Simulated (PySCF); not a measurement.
# GaH2Br (SMILES [GaH2][Br]) at MP2/6-31G(d) (spherical functions)

Aim: the vertical ionisation energy of GaH2Br at MP2/6-31G* (spherical functions), from 2 runs. Input form: a Python script.

The results are computed with PySCF 2.14.0.

## 1. The molecule

GaH2Br: 4 atoms, total charge 0, spin state singlet. SMILES: `[GaH2][Br]`. Geometry: relaxed at PBE0-D4/def2-TZVP.

Bond lengths: Ga1–Br2 2.294 Å, Ga1–H3 1.557 Å, Ga1–H4 1.557 Å. Angles: Br2–Ga1–H3 115.4°, Br2–Ga1–H4 115.4°, H3–Ga1–H4 129.2°.

## 2. The energy at MP2/6-31G(d) (spherical functions)

Input file calc.py:

```python
from pyscf import gto, scf, mp

mol = gto.M(
    atom='Ga -0.204200 0.020100 -0.098100; Br 1.883000 -0.317000 0.792600; H -1.324000 -0.909600 0.453800; H -0.299300 1.146100 -1.168600',
    spin=0,
    max_memory=1860,
    basis='6-31g*',
    verbose=3,
)

calc0 = scf.RHF(mol)
calc0.conv_tol = 1e-10
calc0.kernel()
if not calc0.converged:
    calc0 = calc0.newton().run(calc0.mo_coeff, calc0.mo_occ)

pt = mp.MP2(calc0, frozen=18).run()
energy = pt.e_tot
print('E = %.10f Eh' % energy)
```

The run is started by

```
OMP_NUM_THREADS=1 python calc.py
```

What it wrote:

```text
converged SCF energy = -4496.27419209985
E(RMP2) = -4496.76108739782  E_corr = -0.486895297970194
E(SCS-RMP2) = -4496.72190386082  E_corr = -0.447711760963523
E = -4496.7610873978 Eh
```

It took 1.9 s on 1 thread of Arm Neoverse V1, shared host; peak memory 0.15 GiB.

## 3. The doublet cation, same level

Input file run.py:

```python
from pyscf import gto, mp

mol = gto.M(
    atom='Ga -0.204200 0.020100 -0.098100; Br 1.883000 -0.317000 0.792600; H -1.324000 -0.909600 0.453800; H -0.299300 1.146100 -1.168600',
    verbose=4,
    max_memory=1860,
    spin=1,
    charge=1,
    basis='6-31g*',
)

myscf = mol.UHF()
myscf.conv_tol = 1e-10
myscf.kernel()
if not myscf.converged:
    myscf = myscf.newton().run(myscf.mo_coeff, myscf.mo_occ)

pt = mp.MP2(myscf, frozen=18).run()
etot = pt.e_tot
print('E = %.10f Eh' % etot)
```

The run is started by

```
OMP_NUM_THREADS=1 python run.py
```

What it wrote:

```text
PySCF version 2.14.0

[INPUT] num. atoms = 4
[INPUT] num. electrons = 67
[INPUT] charge = 1
[INPUT] spin (= nelec alpha-beta = 2S) = 1
[INPUT] symmetry False subgroup None
[INPUT] Mole.unit = angstrom
[INPUT] Symbol           X                Y                Z      unit          X                Y                Z       unit  Magmom
[INPUT]  1 Ga    -0.204200000000   0.020100000000  -0.098100000000 AA   -0.385882074636   0.037983495104  -0.185382132820 Bohr   0.0
[INPUT]  2 Br     1.883000000000  -0.317000000000   0.792600000000 AA    3.558354292556  -0.599043181487   1.497796926330 Bohr   0.0
[INPUT]  3 H     -1.324000000000  -0.909600000000   0.453800000000 AA   -2.501997388924  -1.718894882904   0.857557715328 Bohr   0.0
[INPUT]  4 H     -0.299300000000   1.146100000000  -1.168600000000 AA   -0.565595029082   2.165815111364  -2.208333949167 Bohr   0.0

nuclear repulsion = 282.827699663804
number of shells = 28
number of NR pGTOs = 198
number of NR cGTOs = 68
basis = 6-31g*
ecp = {}

******** <class 'pyscf.scf.uhf.UHF'> ********
method = UHF
initial guess = minao
damping factor = 0
level_shift factor = 0
DIIS = <class 'pyscf.scf.diis.CDIIS'>
diis_start_cycle = 1
diis_space = 8
diis_damp = 0
SCF conv_tol = 1e-10
SCF conv_tol_grad = None
SCF max_cycles = 50
direct_scf = True
direct_scf_tol = 1e-13
number electrons alpha = 34  beta = 33
Set gradient conv threshold to 1e-05
init E= -4494.58987685998
[... the frontier-level lines of each cycle are left out ...]

cycle= 1 E= -4495.78886287185  delta_E= -1.2  |g|= 0.292  |ddm|= 1.29
cycle= 2 E= -4495.86031566671  delta_E= -0.0715  |g|= 0.223  |ddm|= 0.757
cycle= 3 E= -4495.88346431517  delta_E= -0.0231  |g|= 0.052  |ddm|= 0.249
cycle= 4 E= -4495.89066214573  delta_E= -0.0072  |g|= 0.0382  |ddm|= 0.134
cycle= 5 E= -4495.89765831605  delta_E= -0.007  |g|= 0.0373  |ddm|= 0.134
cycle= 6 E= -4495.90341948539  delta_E= -0.00576  |g|= 0.0359  |ddm|= 0.109
cycle= 7 E= -4495.91485867919  delta_E= -0.0114  |g|= 0.0204  |ddm|= 0.257
cycle= 8 E= -4495.91758590455  delta_E= -0.00273  |g|= 0.00966  |ddm|= 0.176
cycle= 9 E= -4495.91695432002  delta_E= 0.000632  |g|= 0.0169  |ddm|= 0.0922
cycle= 10 E= -4495.91766986945  delta_E= -0.000716  |g|= 0.00484  |ddm|= 0.0642
cycle= 11 E= -4495.91772366923  delta_E= -5.38e-05  |g|= 0.0006  |ddm|= 0.0261
cycle= 12 E= -4495.91772457289  delta_E= -9.04e-07  |g|= 0.000229  |ddm|= 0.00322
cycle= 13 E= -4495.91772466602  delta_E= -9.31e-08  |g|= 4.57e-05  |ddm|= 0.000932
cycle= 14 E= -4495.91772466407  delta_E= 1.96e-09  |g|= 5.26e-05  |ddm|= 0.000216
cycle= 15 E= -4495.91772466983  delta_E= -5.77e-09  |g|= 7.36e-06  |ddm|= 0.000227
cycle= 16 E= -4495.91772466995  delta_E= -1.2e-10  |g|= 2.71e-06  |ddm|= 3.98e-05
cycle= 17 E= -4495.91772466997  delta_E= -1.55e-11  |g|= 1.22e-06  |ddm|= 9.81e-06
Extra cycle  E= -4495.91772466999  delta_E= -2.27e-11  |g|= 8.67e-07  |ddm|= 2.72e-06
converged SCF energy = -4495.91772466999  <S^2> = 0.75837315  2S+1 = 2.0083557

******** <class 'pyscf.mp.ump2.UMP2'> ********
nocc = (np.int64(16), np.int64(15)), nmo = (50, 50)
frozen orbitals 18
E(UMP2) = -4496.37886421574  E_corr = -0.461139545745281
E(SCS-UMP2) = -4496.34265866104  E_corr = -0.424933991053417
E_corr(same-spin) = -0.148192458277985
E_corr(oppo-spin) = -0.312947087467296
E = -4496.3788642157 Eh
```

It took 2.5 s on 1 thread of Arm Neoverse V1, shared host; peak memory 0.15 GiB.

## 4. Summary of results

Level: MP2/6-31G* (spherical functions), 18 core orbitals frozen.

| quantity | value |
| --- | --- |
| singlet GaH2Br: total energy | -4496.76109 Eh |
| singlet GaH2Br: dipole moment (Hartree–Fock density) | 2.33 D |
| singlet GaH2Br: HOMO energy (Hartree–Fock orbitals) | -10.91 eV |
| singlet GaH2Br: LUMO energy (Hartree–Fock orbitals) | 0.75 eV |
| singlet GaH2Br: HOMO–LUMO gap (Hartree–Fock orbitals) | 11.67 eV |
| singlet GaH2Br: correlation energy (18 core orbitals frozen) | -486.9 mEh |
| doublet cation: total energy | -4496.37886 Eh |
| doublet cation: HOMO energy (Hartree–Fock orbitals) (highest over α and β) | -17.69 eV |
| doublet cation: LUMO energy (Hartree–Fock orbitals) (lowest over α and β) | -8.52 eV |
| doublet cation: correlation energy (18 core orbitals frozen) | -461.1 mEh |
| doublet cation: ⟨S²⟩ of the reference determinant | 0.758 |
| vertical ionisation energy (to the doublet cation) | 10.401 eV |

What this shows: The vertical ionisation energy comes to 10.40 eV (1004 kJ/mol). Mulliken charges (doublet cation) of the mean-field density run from +0.13 on H3 to +0.49 on Br2; they depend strongly on the basis.
